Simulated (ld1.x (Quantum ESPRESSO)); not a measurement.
# Pseudopotential generation for germanium: TM, PBE

Task: generate the file, and judge it by its errors in other configurations, its logarithmic derivatives, its ghosts and its cutoff.

Program: ld1.x (Quantum ESPRESSO) 7.5. Reference atom: PBE, fully relativistic, spherical and spin-unpolarised. All values are calculated.

## 1. Starting point

The settings as typed:

- element: germanium (Ge, Z = 32)
- type: norm-conserving Troullier–Martins (Kleinman–Bylander form)
- frozen core: [Ar] 3d10
- valence charge: 4
- reference configuration: 4s2 4p0 (charge +2)
- partial waves: 4p (bound, empty): rc 1.45 bohr; 4d channel at 0.15 Ry: rc 1.65 bohr; 4s (bound): rc 1.80 bohr
- local potential: the s channel
- core correction: Bessel-smoothed model core inside 0.85 bohr

The outer shells as boxes (Hund's rule for the drawing; the calculation is spin-unpolarised):

```
[Ar] core
3d [↑↓][↑↓][↑↓][↑↓][↑↓]
4s [↑↓]
4p [  ][  ][  ]
```

## 2. Generation

Ge.in reads:

```
 &input
   title='Ge', zed=32., rel=2, dft='PBE', iswitch=3,
   config='[Ar] 3d10 4s2 4p0 4d-2', rel_dist='average',
   nld=5, rlderiv=1.95, eminld=-4.0, emaxld=5.0, deld=0.02
 /
 &inputp
   pseudotype=2, tm=.true., lloc=0,
   nlcc=.true., new_core_ps=.true., rcore=0.85,
   file_pseudopw='Ge.UPF', file_wfcaegen='ae.wfc', file_wfcncgen='nc.wfc', file_beta='beta', file_chi='chi'
 /
3
4P  2  1   0.00   0.00  1.45  1.45  0.0
4D  3  2  -2.00   0.15  1.65  1.65  0.0
4S  1  0   2.00   0.00  1.80  1.80  0.0
 &test
   configts(1)='4s2 4p0'
 /
```

Command:

```
$ ld1.x < Ge.in > Ge.out
```

Output in Ge.out (without the banner and most projector matrices):

```text
     Program LD1 v.7.5
     --------------------------- All-electron run ----------------------------

     Ge
     dirac relativistic calculation

     atomic number is 32.00
     dft =PBE   lsd =0 sic =0 latt =0  beta=0.20 tr2=1.0E-14
     Exchange-correlation= PBE
                           (   1   4   3   4   0   0   0)
     mesh =1207 r(mesh) = 100.41023 a.u. xmin = -7.00 dx = 0.01250
     1 Ry =  13.60569312 eV, c = 137.03599908

     n l j   nl                  e(Ry)          e(Ha)          e(eV)
     Spin orbit split results
     1 0 0.5 1S 1( 2.00)      -806.8780      -403.4390    -10978.1338
     2 0 0.5 2S 1( 2.00)      -102.2534       -51.1267     -1391.2288
     2 1 0.5 2P 1( 2.00)       -91.1148       -45.5574     -1239.6807
     2 1 1.5 2P 1( 4.00)       -88.7719       -44.3860     -1207.8039
     3 0 0.5 3S 1( 2.00)       -13.8461        -6.9231      -188.3862
     3 1 0.5 3P 1( 2.00)       -10.1737        -5.0868      -138.4199
     3 1 1.5 3P 1( 4.00)        -9.8594        -4.9297      -134.1435
     3 2 1.5 3D 1( 4.00)        -3.6410        -1.8205       -49.5381
     3 2 2.5 3D 1( 6.00)        -3.5978        -1.7989       -48.9505
     4 0 0.5 4S 1( 2.00)        -2.1495        -1.0748       -29.2456
     4 1 0.5 4P 1( 0.00)        -1.4708        -0.7354       -20.0108
     4 1 1.5 4P 1( 0.00)        -1.4483        -0.7241       -19.7049
     Averaged results
     1 0     1S 1( 2.00)      -806.8780      -403.4390    -10978.1338
     2 0     2S 1( 2.00)      -102.2534       -51.1267     -1391.2288
     2 1     2P 1( 6.00)       -89.5529       -44.7765     -1218.4295
     3 0     3S 1( 2.00)       -13.8461        -6.9231      -188.3862
     3 1     3P 1( 6.00)        -9.9641        -4.9821      -135.5690
     3 2     3D 1(10.00)        -3.6151        -1.8075       -49.1855
     4 0     4S 1( 2.00)        -2.1495        -1.0748       -29.2456
     4 1     4P 1( 0.00)        -1.4558        -0.7279       -19.8069

     final scf error:  1.0E-14 reached in  35 iterations

     Etot =   -4196.186919 Ry,   -2098.093459 Ha,  -57092.031503 eV

     Ekin =    4285.226383 Ry,    2142.613191 Ha,   58303.475125 eV
     Encl =  -10083.425626 Ry,   -5041.712813 Ha, -137191.994695 eV
     Eh   =    1760.209306 Ry,     880.104653 Ha,   23948.867654 eV
     Exc  =    -158.196982 Ry,     -79.098491 Ha,   -2152.379587 eV

     normalization and overlap integrals

     s(1S/1S) =  1.000000  <r> =   0.0470  <r2> =    0.0030  r(max) =   0.0309
     s(2S/2S) =  1.000000  <r> =   0.2098  <r2> =    0.0520  r(max) =   0.1754
     s(2P/2P) =  1.000000  <r> =   0.1812  <r2> =    0.0403  r(max) =   0.1401
     s(2P/2P) =  1.000000  <r> =   0.1848  <r2> =    0.0418  r(max) =   0.1418
     s(3S/3S) =  1.000000  <r> =   0.6241  <r2> =    0.4494  r(max) =   0.5402
     s(3P/3P) =  1.000000  <r> =   0.6397  <r2> =    0.4819  r(max) =   0.5402
     s(3P/3P) =  1.000000  <r> =   0.6503  <r2> =    0.4980  r(max) =   0.5470
     s(3D/3D) =  1.000000  <r> =   0.7286  <r2> =    0.6776  r(max) =   0.5012
     s(3D/3D) =  1.000000  <r> =   0.7337  <r2> =    0.6872  r(max) =   0.5075
     s(4S/4S) =  1.000000  <r> =   1.9416  <r2> =    4.2909  r(max) =   1.6641
     s(4P/4P) =  1.000000  <r> =   2.3123  <r2> =    6.1291  r(max) =   1.9577
     s(4P/4P) =  1.000000  <r> =   2.3429  <r2> =    6.2889  r(max) =   1.9823

     ------------------------ End of All-electron run ------------------------

     --------------------- Generating NC pseudopotential ---------------------

      Generating local pot.: lloc=0, matching radius rcloc =   1.8000

      Computing core charge for nlcc:

       r > 0.86 : true rho core
      Core charge pseudized with two Bessel functions
      Integrated core pseudo-charge :  20.07

     Fully relativistic calculation: |psi|^2

     Wfc 4P LC norm =  0.99994378 SC norm =  0.00005567 missing  0.00000056

     Wfc 4P LC norm =  0.99994495 SC norm =  0.00004501 missing  0.00001004

      Wfc   4P  rcut= 1.432  Using Troullier-Martins method

      Wfc   4P  rcut= 1.432  Using Troullier-Martins method

      Wfc   4D  rcut= 1.664  Using Troullier-Martins method

      Wfc   4D  rcut= 1.664  Using Troullier-Martins method

     ------------------- End of pseudopotential generation -------------------

     [... the all-electron block is printed once more ...]


     Computing logarithmic derivative in   1.94553
     Computing logarithmic derivative in   1.94553
     Computing the partial wave expansion
       no projector for channel:   0
     R is outside the sphere for l=    1 j= 0.50
     R is outside the sphere for l=    1 j= 1.50
     R is outside the sphere for l=    2 j= 1.50
     R is outside the sphere for l=    2 j= 2.50

     ---------------------- Testing the pseudopotential ----------------------

     Ge
     dirac relativistic calculation

     atomic number is 32.00   valence charge is  4.00
     dft =PBE   lsd =0 sic =0 latt =0  beta=0.20 tr2=1.0E-14
     mesh =1207 r(mesh) = 100.41023 xmin = -7.00 dx = 0.01250

     n l  j  nl             e AE (Ry)       e PS (Ry)    De AE-PS (Ry)
     1 0 0.5 4S   1( 2.00)       -2.14951       -2.14952        0.00001
     2 1 0.5 4P   1( 0.00)       -1.47077       -1.47074       -0.00003
     2 1 1.5 4P   1( 0.00)       -1.44829       -1.44828       -0.00000

     eps = 5.0E-17  iter =  7

     Etot =   -4196.186919 Ry,   -2098.093459 Ha,  -57092.031503 eV
     Etotps =   -62.482706 Ry,     -31.241353 Ha,    -850.120529 eV

     Ekin =       1.400712 Ry,       0.700356 Ha,      19.057651 eV
     Encl =      -7.657707 Ry,      -3.828853 Ha,    -104.188411 eV
     Ehrt =       1.849398 Ry,       0.924699 Ha,      25.162338 eV
     Ecxc =     -58.075109 Ry,     -29.037554 Ha,    -790.152107 eV
     (Ecc =     -56.485522 Ry,     -28.242761 Ha,    -768.524672 eV)

     ---------------------- End of pseudopotential test ----------------------
```

It took 1.3 s on 1 thread, shared host. This counts the later configuration tests of the new file too.

## 3. Transferability test

Ge.test.in reads:

```
 &input
   title='Ge', zed=32., rel=2, dft='PBE', iswitch=2,
   config='[Ar] 3d10 4s2 4p0 4d-2', rel_dist='average'
 /
 &test
   file_pseudo='Ge.UPF', nconf=8,
   configts(1)='4s2 4p0',
   configts(2)='4s2 4p2',
   configts(3)='4s2 4p1',
   configts(4)='4s1 4p0',
   configts(5)='4s1 4p3',
   configts(6)='4s2 4p2.3',
   configts(7)='4s0 4p4',
   configts(8)='4s1 4p2'
 /
```

Command:

```
$ ld1.x < Ge.test.in > Ge.test.out
```

Ge.test.out, the pseudopotential blocks:

```text
     ---------------------- Testing the pseudopotential ----------------------

     Ge
     dirac relativistic calculation

     atomic number is 32.00   valence charge is  4.00
     dft =PBE   lsd =0 sic =0 latt =0  beta=0.20 tr2=1.0E-14
     mesh =1207 r(mesh) = 100.41023 xmin = -7.00 dx = 0.01250

     n l  j  nl             e AE (Ry)       e PS (Ry)    De AE-PS (Ry)
     1 0 0.5 4S   1( 2.00)       -2.14951       -2.14952        0.00001
     2 1 0.5 4P   1( 0.00)       -1.47077       -1.47074       -0.00003
     2 1 1.5 4P   1( 0.00)       -1.44829       -1.44828       -0.00000

     eps = 4.9E-17  iter =  7

     Etot =   -4196.186919 Ry,   -2098.093459 Ha,  -57092.031503 eV
     Etotps =   -62.482706 Ry,     -31.241353 Ha,    -850.120529 eV

     Ekin =       1.400712 Ry,       0.700356 Ha,      19.057651 eV
     Encl =      -7.657707 Ry,      -3.828853 Ha,    -104.188411 eV
     Ehrt =       1.849398 Ry,       0.924699 Ha,      25.162338 eV
     Ecxc =     -58.075109 Ry,     -29.037554 Ha,    -790.152107 eV
     (Ecc =     -56.485522 Ry,     -28.242761 Ha,    -768.524672 eV)

     ---------------------- End of pseudopotential test ----------------------

     ---------------------- Testing the pseudopotential ----------------------

     Ge
     [...]
     n l  j  nl             e AE (Ry)       e PS (Ry)    De AE-PS (Ry)
     1 0 0.5 4S   1( 2.00)       -0.86205       -0.85847       -0.00357
     2 1 0.5 4P   1( 0.67)       -0.29555       -0.29415       -0.00140
     2 1 1.5 4P   1( 1.33)       -0.28183       -0.28084       -0.00099

     eps = 3.8E-15  iter = 10

     Etot =   -4197.869181 Ry,   -2098.934591 Ha,  -57114.919854 eV
     Etotps =   -64.161890 Ry,     -32.080945 Ha,    -872.966981 eV
     dEtot_ae =      -1.682263 Ry
     dEtot_ps =      -1.679183 Ry,   Delta E=      -0.003079 Ry

     [...]
     ---------------------- End of pseudopotential test ----------------------

     ---------------------- Testing the pseudopotential ----------------------

     Ge
     [...]
     n l  j  nl             e AE (Ry)       e PS (Ry)    De AE-PS (Ry)
     1 0 0.5 4S   1( 2.00)       -1.45935       -1.45562       -0.00373
     2 1 0.5 4P   1( 0.33)       -0.83830       -0.83612       -0.00218
     2 1 1.5 4P   1( 0.67)       -0.82039       -0.81845       -0.00194

     eps = 2.6E-15  iter =  8

     Etot =   -4197.321890 Ry,   -2098.660945 Ha,  -57107.473578 eV
     Etotps =   -63.616315 Ry,     -31.808157 Ha,    -865.544053 eV
     dEtot_ae =      -1.134972 Ry
     dEtot_ps =      -1.133608 Ry,   Delta E=      -0.001363 Ry

     [...]
     ---------------------- End of pseudopotential test ----------------------

     ---------------------- Testing the pseudopotential ----------------------

     Ge
     [...]
     n l  j  nl             e AE (Ry)       e PS (Ry)    De AE-PS (Ry)
     1 0 0.5 4S   1( 1.00)       -2.97305       -2.98824        0.01519  !
     2 1 0.5 4P   1( 0.00)       -2.22869       -2.23924        0.01055  !
     2 1 1.5 4P   1( 0.00)       -2.20059       -2.21139        0.01079  !

     eps = 5.6E-15  iter =  4

     Etot =   -4193.629834 Ry,   -2096.814917 Ha,  -57057.240599 eV
     Etotps =   -59.918876 Ry,     -29.959438 Ha,    -815.237841 eV
     dEtot_ae =       2.557084 Ry
     dEtot_ps =       2.563830 Ry,   Delta E=      -0.006746 Ry

     [...]
     ---------------------- End of pseudopotential test ----------------------

     ---------------------- Testing the pseudopotential ----------------------

     Ge
     [...]
     n l  j  nl             e AE (Ry)       e PS (Ry)    De AE-PS (Ry)
     1 0 0.5 4S   1( 1.00)       -0.93225       -0.93032       -0.00193
     2 1 0.5 4P   1( 1.00)       -0.34697       -0.34604       -0.00093
     2 1 1.5 4P   1( 2.00)       -0.33193       -0.33123       -0.00071

     eps = 2.4E-15  iter =  9

     Etot =   -4197.283471 Ry,   -2098.641736 Ha,  -57106.950860 eV
     Etotps =   -63.577988 Ry,     -31.788994 Ha,    -865.022594 eV
     dEtot_ae =      -1.096553 Ry
     dEtot_ps =      -1.095282 Ry,   Delta E=      -0.001271 Ry

     [...]
     ---------------------- End of pseudopotential test ----------------------

     ---------------------- Testing the pseudopotential ----------------------

     Ge
     [...]
     n l  j  nl             e AE (Ry)       e PS (Ry)    De AE-PS (Ry)
     1 0 0.5 4S   1( 2.00)       -0.70944       -0.70629       -0.00315
     2 1 0.5 4P   1( 0.77)       -0.15754       -0.15661       -0.00093
     2 1 1.5 4P   1( 1.53)       -0.14500       -0.14449       -0.00051

     eps = 7.9E-15  iter = 10

     Etot =   -4197.934161 Ry,   -2098.967081 Ha,  -57115.803947 eV
     Etotps =   -64.226600 Ry,     -32.113300 Ha,    -873.847409 eV
     dEtot_ae =      -1.747242 Ry
     dEtot_ps =      -1.743894 Ry,   Delta E=      -0.003349 Ry

     [...]
     ---------------------- End of pseudopotential test ----------------------

     ---------------------- Testing the pseudopotential ----------------------

     Ge
     [...]
     n l  j  nl             e AE (Ry)       e PS (Ry)    De AE-PS (Ry)
     1 0 0.5 4S   1( 0.00)       -0.99531       -0.99528       -0.00003
     2 1 0.5 4P   1( 1.33)       -0.39353       -0.39318       -0.00034
     2 1 1.5 4P   1( 2.67)       -0.37731       -0.37702       -0.00028

     eps = 1.5E-15  iter =  9

     Etot =   -4196.679354 Ry,   -2098.339677 Ha,  -57098.731424 eV
     Etotps =   -62.974325 Ry,     -31.487163 Ha,    -856.809346 eV
     dEtot_ae =      -0.492435 Ry
     dEtot_ps =      -0.491619 Ry,   Delta E=      -0.000816 Ry

     [...]
     ---------------------- End of pseudopotential test ----------------------

     ---------------------- Testing the pseudopotential ----------------------

     Ge
     [...]
     n l  j  nl             e AE (Ry)       e PS (Ry)    De AE-PS (Ry)
     1 0 0.5 4S   1( 1.00)       -1.53132       -1.53027       -0.00104
     2 1 0.5 4P   1( 0.67)       -0.89643       -0.89563       -0.00080
     2 1 1.5 4P   1( 1.33)       -0.87750       -0.87678       -0.00072

     eps = 5.4E-15  iter =  7

     Etot =   -4196.681511 Ry,   -2098.340756 Ha,  -57098.760780 eV
     Etotps =   -62.976947 Ry,     -31.488473 Ha,    -856.845008 eV
     dEtot_ae =      -0.494593 Ry
     dEtot_ps =      -0.494240 Ry,   Delta E=      -0.000353 Ry

     [...]
     ---------------------- End of pseudopotential test ----------------------
```

The tests as a table, with energies relative to 4s2 4p0.

```tsv
valence configuration	charge	ΔE all-electron (eV)	error AE − PS (meV)
4s2 4p2	0	-22.888	-42
4s2 4p1	+1	-15.442	-19
4s1 4p0	+3	34.791	-92
4s1 4p3	0	-14.919	-17
4s2 4p2.3	-0.3	-23.772	-46
4s0 4p4	0	-6.700	-11
4s1 4p2	+1	-6.729	-4.8
```

## 4. Does it scatter like the atom?

Taken from the files of the generation run. The phase is arctan(r·u′/u) with u = r·R, unwrapped, with energies in Ry. A pole is an energy at which the radial function vanishes at the test radius. The pseudo phase is shifted by a multiple of π to meet the all-electron one at the reference energy. Levels narrower than the energy grid can be missing from the poles. The last column is the largest difference on the grid between −1 and +1 Ry.

```tsv
channel	radius (bohr)	reference (Ry)	poles AE	poles PS	window around the reference with phases within 0.05 rad (Ry)	largest difference near zero (rad)
s	1.95	-2.15	1.00	0.84	below 3.1	0.012
p1/2	1.95	-1.47	2.51	2.74	the whole range	0.009
p3/2	1.95	-1.45	2.65	2.66	the whole range	0.001
d3/2	1.95	0.15	-3.52	none	above -2.8	0.005
d5/2	1.95	0.15	-3.47	none	above -2.7	0.006
```

Phases (rad) along the scan:

| E (Ry) | s AE | s PS | d5/2 AE | d5/2 PS |
| --- | --- | --- | --- | --- |
| -4.00 | 1.032 | 1.028 | 1.098 | -1.815 |
| -3.52 | 0.880 | 0.876 | -1.495 | -1.835 |
| -3.04 | 0.594 | 0.590 | -1.780 | -1.860 |
| -2.56 | 0.040 | 0.038 | -1.851 | -1.889 |
| -2.08 | -0.640 | -0.640 | -1.904 | -1.926 |
| -1.60 | -1.053 | -1.054 | -1.962 | -1.975 |
| -1.12 | -1.263 | -1.266 | -2.036 | -2.044 |
| -0.64 | -1.382 | -1.387 | -2.143 | -2.147 |
| -0.16 | -1.459 | -1.466 | -2.315 | -2.316 |
| 0.32 | -1.514 | -1.523 | -2.620 | -2.620 |
| 0.80 | -1.556 | -1.568 | -3.140 | -3.145 |
| 1.28 | -1.590 | -1.606 | -3.726 | -3.736 |
| 1.76 | -1.620 | -1.641 | -4.110 | -4.117 |
| 2.24 | -1.648 | -1.676 | -4.322 | -4.327 |
| 2.72 | -1.675 | -1.713 | -4.449 | -4.450 |
| 3.20 | -1.703 | -1.756 | -4.532 | -4.530 |
| 3.68 | -1.732 | -1.810 | -4.591 | -4.586 |
| 4.16 | -1.766 | -1.887 | -4.636 | -4.629 |
| 4.64 | -1.806 | -2.012 | -4.672 | -4.662 |

## 5. Cutoff and ghost test in a Bessel basis

This step uses the generator's waves and projectors in a separate script. Basis: spherical Bessel functions vanishing at 20 bohr, q² up to the cutoff; potential fixed at the reference.

All-electron valence levels (Ry): 4p1/2 -1.4708, 4p3/2 -1.4483, 4s -2.1495. The lowest levels of each channel (Ry) by cutoff; the last column sums, over occupied levels, occupation times the distance from the level at 400 Ry. A positive value at high cutoff is not a bound level.

| cutoff (Ry) | p1/2 #1 | p1/2 #2 | p3/2 #1 | p3/2 #2 | d3/2 #1 | d5/2 #1 | s #1 | f #1 | Σ f·Δε (mRy) |
| --- | --- | --- | --- | --- | --- | --- | --- | --- | --- |
| 8 | -1.4517 | -0.5260 | -1.4437 | -0.5225 | -0.7037 | -0.7039 | -2.0810 | -0.2868 | 137.1 |
| 10 | -1.4551 | -0.5264 | -1.4498 | -0.5234 | -0.7042 | -0.7043 | -2.1155 | -0.2869 | 68.1 |
| 12 | -1.4618 | -0.5275 | -1.4611 | -0.5255 | -0.7043 | -0.7045 | -2.1338 | -0.2870 | 31.4 |
| 18 | -1.4832 | -0.5313 | -1.5099 | -0.5350 | -0.7088 | -0.7090 | -2.1423 | -0.2870 | 14.5 |
| 21 | -1.4928 | -0.5329 | -1.5519 | -0.5435 | -0.7128 | -0.7130 | -2.1425 | -0.2870 | 14.1 |
| 25 | -1.5161 | -0.5368 | -1.9463 | -0.7314 | -0.7188 | -0.7189 | -2.1435 | -0.2870 | 12.0 |
| 30 | -1.6929 | -0.9334 | -5.5488 | -1.3523 | -0.7362 | -0.7357 | -2.1460 | -0.2870 | 7.0 |
| 40 | -4.9741 | -1.4551 | -11.9422 | -1.4314 | -1.5243 | -1.3606 | -2.1491 | -0.2870 | 0.9 |
| 45 | -6.2009 | -1.4658 | -14.1319 | -1.4424 | -3.0018 | -2.7441 | -2.1492 | -0.2870 | 0.6 |
| 50 | -6.6066 | -1.4685 | -14.8989 | -1.4456 | -4.8554 | -4.6158 | -2.1493 | -0.2870 | 0.5 |
| 400 | -7.0175 | -1.4707 | -15.6210 | -1.4483 | -7.0290 | -6.9577 | -2.1495 | -0.2870 | 0.0 |

The sum stays within 10 mRy from 30 Ry and within 1 mRy from 40 Ry. The sum leaves out empty levels, which can need more. Ghost test: ghost states, bound below the all-electron valence or empty levels of the same l: p3/2 at -212.5 eV, d3/2 at -95.6 eV, p1/2 at -95.5 eV, d5/2 at -94.7 eV.

## 6. Summary of results

| quantity | value |
| --- | --- |
| cutoffs for 10 and 1 mRy, occupied levels | 30 Ry and 40 Ry |
| bound ghosts | p3/2 at -212.53 eV, d3/2 at -95.63 eV, p1/2 at -95.48 eV, d5/2 at -94.66 eV |
| largest test error (AE − PS) | -92 meV, for 4s1 4p0 |
| largest phase difference near zero energy, channels read | 0.012 rad |

**Reading.** It has a bound ghost (p3/2, d3/2, p1/2, d5/2), a state that the atom doesn't have, and that rules the file out. The worst unpolarised test, 4s1 4p0, is off by 92 meV on 34.8 eV; by total energies transferability rates as fair. It counts as soft on the atom at that tolerance, with 30 Ry needed at the looser tolerance. That counts occupied waves only; other projectors can need more. Near zero energy the phases of the channels with partial waves agree within 0.012 rad.
